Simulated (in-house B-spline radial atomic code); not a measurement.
**Og¹¹⁴⁺: ionisation energy by several methods**

How far do functionals differ on the ionisation energy of Og¹¹⁴⁺? Each run solves Og¹¹⁴⁺ and then the next ion ([He] 2s1).

The numbers are computed with in-house B-spline radial atomic code version 1 (scalar-relativistic (X2C), several functionals, spin-polarised; spherical all-electron atom at the radial basis limit), except any that are marked as measured or tabulated.

## (1) Starting point

* element: oganesson (Z = 118)
* charge: +114
* electrons: 4
* configuration: [He] 2s2
* nucleus: Fermi, rms radius 6.135 fm

Outer shells as boxes (Hund's rule):

[He] 2s2
```
[He] core
2s [↑↓]
```

Where spins are not typed, each open shell is filled with up spins first.

The configuration is taken from the isoelectronic series, and need not be the lowest at this charge.

## (2) OLYP

Settings, as recorded:

```ini
Z = 118
electrons = 4.0
configuration = [He] 2s2
hamiltonian = x2c
method = optx,lyp
spin_polarised = True
nucleus = fermi
rms_radius = 6.1351936736526005
mass_number = 295
atomic_mass = 295.216178
speed_of_light = 137.035999084
```

Main fields of the result record, rounded:

```text
status: converged
scf [iteration, energy, orbital gradient]:
  - [1, -22761.6907785, 14.4]
  - [2, -22773.1516688, 0.199]
  - [3, -22773.1540632, 0.0976]
  - [4, -22773.1546417, 0.048]
  - [5, -22773.154826, 0.000809]
  - [6, -22773.1548261, 1.84e-06]
  - [7, -22773.1548261, 2.84e-08]
energy [hartree]: {"total": -22773.1548261, "kinetic": 44908.5719, "nuclear": -67984.0797183, "coulomb": 498.302096916, "xc": -195.949104688}
orbitals [hartree, bohr; up spins, the down spins are equal]:
  - ["name", "occ", "eps", "<r>", "<r^2>", "<1/r>", "r_max"]
  - ["1s up", 1.0, -8839.3074, 0.0076917, 9.246e-05, 280.28, 0.0033307]
  - ["2s up", 1.0, -2321.6251, 0.034673, 0.0014988, 74.212, 0.029807]
sum_r [bohr^k]: {"-1": 708.9764, "1": 0.08473027, "2": 0.003182458}
radius_at_0.001 [bohr]: 0.1648
radius_enclosing [bohr]: {"0.5": 0.01513, "0.9": 0.04706, "0.99": 0.07394}
slater [hartree]:
  F0(1s up,1s up): 133.81
  F0(1s up,1s down): 133.81
  F0(1s up,2s up): 44.086
  G0(1s up,2s up): 10.064
  F0(1s up,2s down): 44.086
  F0(1s down,1s down): 133.81
  F0(1s down,2s up): 44.086
  F0(1s down,2s down): 44.086
  G0(1s down,2s down): 10.064
  F0(2s up,2s up): 27.169
  F0(2s up,2s down): 27.169
  F0(2s down,2s down): 27.169
ionisation_energy [hartree]: 2331.96036
```

It took 0.06 s on 1 thread, shared host.

The run also solves the next ion with the same method; the record keeps the difference, ionisation_energy. radius_at_0.001 is where the density falls to 0.001 electrons per bohr³.

Radial density 4πr²n(r) and radial functions P(r) = rR(r):

| r (bohr) | 4πr²n | 1s down | 2s down |
| --- | --- | --- | --- |
| 0.000597 | 113.0 | 6.7631 | 3.2823 |
| 0.000789 | 135.7 | 7.4208 | 3.5731 |
| 0.00104 | 159.3 | 8.0590 | 3.8360 |
| 0.00138 | 183.2 | 8.6696 | 4.0554 |
| 0.00183 | 204.1 | 9.1936 | 4.1892 |
| 0.00242 | 218.4 | 9.5726 | 4.1915 |
| 0.00320 | 222.0 | 9.7437 | 4.0052 |
| 0.00423 | 210.9 | 9.6300 | 3.5623 |
| 0.00559 | 183.4 | 9.1590 | 2.7950 |
| 0.00740 | 142.4 | 8.2756 | 1.6465 |
| 0.00979 | 97.84 | 6.9932 | 0.1320 |
| 0.0129 | 64.22 | 5.4324 | -1.6117 |
| 0.0171 | 50.85 | 3.7326 | -3.3897 |
| 0.0227 | 54.88 | 2.1861 | -4.7605 |
| 0.0300 | 57.60 | 1.0515 | -5.2624 |
| 0.0396 | 44.56 | 0.3880 | -4.7040 |
| 0.0524 | 21.87 | 0.0991 | -3.3052 |
| 0.0694 | 5.965 | 0.0156 | -1.7269 |
| 0.0917 | 0.7816 | 0.0013 | -0.6251 |
| 0.121 | 0.03982 | 0.0000 | -0.1411 |

Clear maxima of the radial density (full grid of the record): 0.0032, 0.026 bohr.

## (3) HSE06

Changes to the settings of step 2:

```diff
@@ -4,3 +4,3 @@
 hamiltonian = x2c
-method = optx,lyp
+method = hse06
 spin_polarised = True
```

Main fields:

```text
status: converged
scf [iteration, energy, orbital gradient]:
  - [1, -22758.4223364, 14.4]
  - [2, -22769.7723279, 0.166]
  - [3, -22769.7739156, 0.0819]
  - [4, -22769.7743017, 0.0404]
  - [5, -22769.7743887, 0.000558]
  - [6, -22769.7743887, 1.51e-07]
energy [hartree]: {"total": -22769.7743887, "kinetic": 44880.5485013, "nuclear": -67956.0713366, "coulomb": 498.261247853, "exact_exchange": -45.2090822517, "xc": -147.303718984}
orbitals [hartree, bohr; up spins, the down spins are equal]:
  - ["name", "occ", "eps", "<r>"]
  - ["1s up", 1.0, -8853.5487, 0.0076898]
  - ["2s up", 1.0, -2324.0401, 0.034675]
sum_r [bohr^k]: {"-1": 708.6157, "1": 0.08472941, "2": 0.003182337}
ionisation_energy [hartree]: 2332.17217
```

It took 0.11 s on 1 thread, shared host.

## (4) LDA (VWN5)

Changes to the settings of step 3:

```diff
@@ -4,3 +4,3 @@
 hamiltonian = x2c
-method = hse06
+method = lda,vwn
 spin_polarised = True
```

Main fields:

```text
status: converged
scf [iteration, energy, orbital gradient]:
  - [1, -22733.8269643, 14.0]
  - [2, -22744.2815571, 0.199]
  - [3, -22744.2837722, 0.0978]
  - [4, -22744.2843073, 0.0481]
  - [5, -22744.2844777, 0.000803]
  - [6, -22744.2844778, 1.25e-07]
energy [hartree]: {"total": -22744.2844778, "kinetic": 44782.2257029, "nuclear": -67857.3855625, "coulomb": 497.636099347, "xc": -166.760717515}
orbitals [hartree, bohr; up spins, the down spins are equal]:
  - ["name", "occ", "eps", "<r>"]
  - ["1s up", 1.0, -8831.6844, 0.0077025]
  - ["2s up", 1.0, -2319.3389, 0.034699]
sum_r [bohr^k]: {"-1": 707.4552, "1": 0.08480334, "2": 0.003187226}
ionisation_energy [hartree]: 2329.87206
```

It took 0.06 s on 1 thread, shared host.

## (5) r2SCAN0

Changes to the settings of step 4:

```diff
@@ -4,3 +4,3 @@
 hamiltonian = x2c
-method = lda,vwn
+method = r2scan0
 spin_polarised = True
```

Main fields:

```text
status: converged
scf [iteration, energy, orbital gradient]:
  - [1, -22764.7642421, 0.577]
  - [2, -22764.7841851, 0.00261]
  - [3, -22764.7841853, 0.0013]
  - [4, -22764.7841854, 0.000648]
  - [5, -22764.7841854, 5.06e-06]
  - [6, -22764.7841854, 2.82e-08]
energy [hartree]: {"total": -22764.7841854, "kinetic": 44848.9218976, "nuclear": -67924.3878626, "coulomb": 498.148040354, "exact_exchange": -45.2624780446, "xc": -142.203782667}
orbitals [hartree, bohr; up spins, the down spins are equal]:
  - ["name", "occ", "eps", "<r>"]
  - ["1s up", 1.0, -8856.2887, 0.0076889]
  - ["2s up", 1.0, -2324.4015, 0.034683]
sum_r [bohr^k]: {"-1": 708.2236, "1": 0.08474393, "2": 0.00318314}
ionisation_energy [hartree]: 2331.29793
```

Wall time 0.1 s (1 thread, shared host).

Meta-GGA runs start from a PBE run whose iterations are not counted.

## (6) exchange-only LDA

Changes to the settings of step 5:

```diff
@@ -4,3 +4,3 @@
 hamiltonian = x2c
-method = r2scan0
+method = lda,
 spin_polarised = True
```

Main fields:

```text
status: converged
scf [iteration, energy, orbital gradient]:
  - [1, -22733.1434937, 14.0]
  - [2, -22743.5947823, 0.199]
  - [3, -22743.5969973, 0.0978]
  - [4, -22743.5975324, 0.0481]
  - [5, -22743.5977028, 0.000803]
  - [6, -22743.5977029, 1.26e-07]
energy [hartree]: {"total": -22743.5977029, "kinetic": 44781.8947369, "nuclear": -67857.052292, "coulomb": 497.632822618, "xc": -166.072970319}
orbitals [hartree, bohr; up spins, the down spins are equal]:
  - ["name", "occ", "eps", "<r>"]
  - ["1s up", 1.0, -8831.4819, 0.0077025]
  - ["2s up", 1.0, -2319.1794, 0.0347]
sum_r [bohr^k]: {"-1": 707.4515, "1": 0.08480411, "2": 0.003187291}
ionisation_energy [hartree]: 2329.66631
```

It took 0.05 s on 1 thread, shared host.

## (7) BP86

Changes to the settings of step 6:

```diff
@@ -4,3 +4,3 @@
 hamiltonian = x2c
-method = lda,
+method = b88,p86
 spin_polarised = True
```

Main fields:

```text
status: converged
scf [iteration, energy, orbital gradient]:
  - [1, -22763.3835642, 14.4]
  - [2, -22774.9020969, 0.212]
  - [3, -22774.9046283, 0.104]
  - [4, -22774.9052395, 0.0511]
  - [5, -22774.905434, 0.000871]
  - [6, -22774.905434, 1.23e-07]
energy [hartree]: {"total": -22774.905434, "kinetic": 44912.0751355, "nuclear": -67987.6354414, "coulomb": 498.36878103, "xc": -197.713909186}
orbitals [hartree, bohr; up spins, the down spins are equal]:
  - ["name", "occ", "eps", "<r>"]
  - ["1s up", 1.0, -8841.6203, 0.007692]
  - ["2s up", 1.0, -2321.8756, 0.034667]
sum_r [bohr^k]: {"-1": 709.0055, "1": 0.0847172, "2": 0.00318147}
ionisation_energy [hartree]: 2332.54884
```

Wall time 0.05 s (1 thread, shared host).

## (8) Hartree-Fock

Changes to the settings of step 7:

```diff
@@ -4,3 +4,3 @@
 hamiltonian = x2c
-method = b88,p86
+method = hf
 spin_polarised = True
```

Main fields:

```text
status: converged
scf [iteration, energy, orbital gradient]:
  - [1, -22747.4163406, 14.7]
  - [2, -22758.384074, 0.0355]
  - [3, -22758.3841675, 0.0177]
  - [4, -22758.3841907, 0.00884]
  - [5, -22758.3841984, 3.78e-05]
  - [6, -22758.3841984, 3.02e-07]
energy [hartree]: {"total": -22758.3841984, "kinetic": 44796.1527952, "nuclear": -67871.5403316, "coulomb": 497.993903822, "exact_exchange": -180.99056583}
orbitals [hartree, bohr; up spins, the down spins are equal]:
  - ["name", "occ", "eps", "<r>"]
  - ["1s up", 1.0, -8889.568, 0.0076823]
  - ["2s up", 1.0, -2331.1224, 0.034693]
sum_r [bohr^k]: {"-1": 707.5714, "1": 0.08475136, "2": 0.003183435}
ionisation_energy [hartree]: 2331.0858
```

It took 0.06 s on 1 thread, shared host.

## (9) The ladder

| method | rung | total energy (hartree) | ΔSCF (eV) | −ε highest (eV) |
| --- | --- | --- | --- | --- |
| LDA (VWN5) | LDA | -22744.2845 | 63399.0 | 63112.4 (2s up) |
| exchange-only LDA | LDA | -22743.5977 | 63393.4 | 63108.1 (2s up) |
| OLYP | GGA | -22773.1548 | 63455.9 | 63174.6 (2s up) |
| BP86 | GGA | -22774.9054 | 63471.9 | 63181.5 (2s up) |
| r2SCAN0 | global hybrid | -22764.7842 | 63437.8 | 63250.2 (2s up) |
| HSE06 | range-separated hybrid | -22769.7744 | 63461.6 | 63240.4 (2s up) |
| Hartree-Fock | Hartree-Fock | -22758.3842 | 63432.1 | 63433.1 (2s up) |

For the ionisation energy the methods span 78.4 eV, from exchange-only LDA (63393.4 eV) to BP86 (63471.9 eV), which is 0.12 % of the mean. No tabulated value is at hand. Relativistic terms that a run leaves out are large in so heavy an atom.

What each method cost (CPU seconds, one thread, shared host; runs marked * also made radial tables):

| method | CPU time |
| --- | --- |
| exchange-only LDA | 0.05 s |
| BP86 | 0.05 s |
| LDA (VWN5)* | 0.06 s |
| OLYP* | 0.06 s |
| Hartree-Fock | 0.06 s |
| r2SCAN0 | 0.1 s |
| HSE06* | 0.11 s |
